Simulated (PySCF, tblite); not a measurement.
# C₄H₁₀AsSi radical: geometry, infrared bands and EPR parameters

What infrared bands and EPR parameters should C₄H₁₀AsSi radical (`C=[C][SiH2][As](C)C`) show?

The runs use tblite 0.8.0 and PySCF 2.14.0, with density-fitted response routines of our own; the level of theory stands in each step. All values are computed, except where a source is named. Atoms count from 0, in the outputs and in this text.

**1. Starting geometry**

16 atoms, charge 0, multiplicity 2; geometry from: force field or distance geometry start.

Bonds of the start (Å): C0–C1 1.35, C1–Si2 1.84, Si2–As3 2.32, As3–C4 1.96, As3–C5 1.98, C0–H6 1.08, C0–H7 1.08, Si2–H8 1.47, Si2–H9 1.48, C4–H10 1.11, C4–H11 1.12, C4–H12 1.11, C5–H13 1.11, C5–H14 1.10, C5–H15 1.12.

**2. Relaxing the molecule with GFN2-xTB**

Job settings and geometry (Å):

```
{"job": {"kind": "relax", "xc": "GFN2-xTB", "basis": "xTB"}, "charge": 0, "multiplicity": 2}
C      2.880100     1.270800     0.648700
C      2.024600     1.279700    -0.392000
Si     0.971600    -0.188100    -0.753500
As    -0.411800    -0.621500     1.058800
C     -1.519300     0.977900     0.786800
C     -1.619100    -1.801900     0.028200
H      3.484500     2.150500     0.838500
H      2.962300     0.416300     1.308700
H      1.813000    -1.359800    -1.025400
H      0.134700     0.105500    -1.935200
H     -0.946200     1.876700     1.081400
H     -1.810700     1.072000    -0.286000
H     -2.440200     0.909300     1.409600
H     -1.891400    -1.328000    -0.934900
H     -1.104700    -2.755100    -0.170800
H     -2.535000    -1.995200     0.634100
```

Started as:

```
$ OMP_NUM_THREADS=1 python probes_run.py task.json out
```

The driver reads the jobs from task.json and runs them one after another.

**Question.** This job is followed by: GFN2-xTB harmonic vibrations, gas phase; UKS B3LYP, def2-TZVP-core on As, pcH-1 on C H Si, non-relativistic, mean-field spin-orbit, GIAO. What will the session give for the following? strongest single infrared mode (GFN2-xTB); zero-point energy (GFN2-xTB); g(iso) (B3LYP); ⟨S²⟩; largest a(iso) (averaged by class); potential on the surface of density 0.002 e/bohr³, 1st and 99th percentile.

**Answer**, as computed:

| quantity | value |
| --- | --- |
| strongest single infrared mode (GFN2-xTB) | 2114 cm⁻¹, 356 km/mol |
| zero-point energy (GFN2-xTB) | 72.7 kcal/mol |
| g(iso) (B3LYP) | 2.00445 |
| ⟨S²⟩ | 0.759 (exact 0.75) |
| largest a(iso) (averaged by class) | 13C on C1, 202.2 MHz |
| potential on the surface of density 0.002 e/bohr³, 1st and 99th percentile | -0.69 V and 0.89 V |

In words: Over 152 steps the energy fell by 0.360 eV; of the close pairs, Si2–As3 changed most, 2.321 to 2.376 Å. All 42 modes are real, so the xTB geometry is a minimum. The strongest single mode, at 2114 cm⁻¹, moves mainly H9. GFN2-xTB is a fitted tight-binding method: band positions and strengths are rough. Its intensities can rank the bands wrongly. C1 carries the largest spin population, 0.93 e. The isotropic g lies 2.1 ppt above the free-electron value. The hyperfine terms hold no scalar relativity, which the heavier nuclei need. These values are for one conformer; the search (at its own cheap level) found 1 more, at 0.47 kcal/mol, and measured spectra average over such forms.

Wall time with 16 atoms in the input: PySCF, 3.2 min, on one thread of Intel Xeon Platinum 8488C. The hosts were shared with other jobs, which can slow a run.
